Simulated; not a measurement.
# Sn2As: a trial structure relaxed

The task: take a trial cell of Sn2As to zero force and stress.

Program: an electronic-structure code. Level of theory: DFT PBE, scalar-relativistic, plane waves, PAW. These are calculated values, not measurements.

**1. The starting structure**

It takes space group P4/mmm (No. 123, tetragonal). The conventional cell has a = 3.835 Å, b = 3.835 Å, c = 5.620 Å, α = 90.00°, β = 90.00°, γ = 90.00°. Sn (site symmetry mmm) has 2 As at 1.92 Å in its first shell of neighbours. As (site symmetry 4/mmm) has 4 Sn at 1.92 Å in its first shell of neighbours.

Structure file:

```
Sn As
1.0
     3.83536    0.00000    0.00000
     0.00000    3.83536    0.00000
     0.00000    0.00000    5.62041
Sn As
2 1
Direct
  0.00000 0.50000 0.00000
  0.50000 0.00000 0.00000
  0.50000 0.50000 0.00000
```

The cell is invented: random cell by space group and Wyckoff sites (P4/mmm, No. 123). The dimensions are guesses.

**2. Probe: one point on a coarse mesh**

input.yaml reads:

```yaml
crystal:
  lattice:
    - [3.83535589, 0.0, 0.0]
    - [0.0, 3.83535589, 0.0]
    - [0.0, 0.0, 5.62040757]
  atoms:
    - { symbol: Sn, position: [0.0, 0.5, 0.0] }
    - { symbol: Sn, position: [0.5, 0.0, 0.0] }
    - { symbol: As, position: [0.5, 0.5, 0.0] }
basis:
  ecutwfc: 420
kpoints:
  mp_grid: { grid: [4, 4, 4] }
hamiltonian:
  xc: pbe
scf:
  occupations: { method: gaussian, width: 0.1 }
  lower_state_search: "off"
output:
  forces: true
  stress: true
  eigenvalues: true
```

On the command line:

```console
$ dft run input.yaml --threads 1 --pin off --max-ram 2560MiB --backend cpu --events-out ev --progress --plain --runs-dir out
```

The log of the run, shortened:

```text
[...]
SCF converged after 8 iterations
Free energy (F): -16877.553252 eV
[...]
E sigma→0 (E₀):  -16877.545234 eV
Entropy (-TS):   -0.016036 eV (-5.345 meV/atom)
Fermi energy:    10.334004 eV
[...]
--- Forces (eV/Å), atoms counted from 1 ---
  atom   1  Sn     0.00000000    -0.00000000     0.00000000
  atom   2  Sn    -0.00000000     0.00000000     0.00000000
  atom   3  As    -0.00000000     0.00000000     0.00000000
[...]
--- Stress (GPa, compression-positive) ---
      189.474870       0.000000       0.000000
        0.000000     189.474870       0.000000
        0.000000       0.000000      -0.522124
  P = ⅓ Tr σ = 126.1425 GPa (1261.425 kbar)
--- Band table (eV; the first three rows and the last of 18) ---
  k-point 0: bands = ["-30.3439", "-29.9295", "-29.4978", "-29.4460", "-29.4460", "-16.8587", "-15.1017", "-14.3408", "-14.1314", "-14.1314", "-13.7785", "-13.6295", "-13.3427", "-13.3427", "-13.1379", "-7.4109", "0.3801", "0.3801", "2.1054", "6.4503", "7.1551", "10.8324", "12.5498", [...]
[...]
```

It took 6.5 s on 1 thread of Intel Xeon at 2.50GHz (Skylake/Cascade Lake), shared host; peak memory 0.38 GiB.

Read-out: pressure 126.1 GPa, largest force 0.00 eV/Å, gap on this mesh none (metal). A guess like this is first relaxed loosely on the coarse mesh.

(Continued in part 2 of 4.)
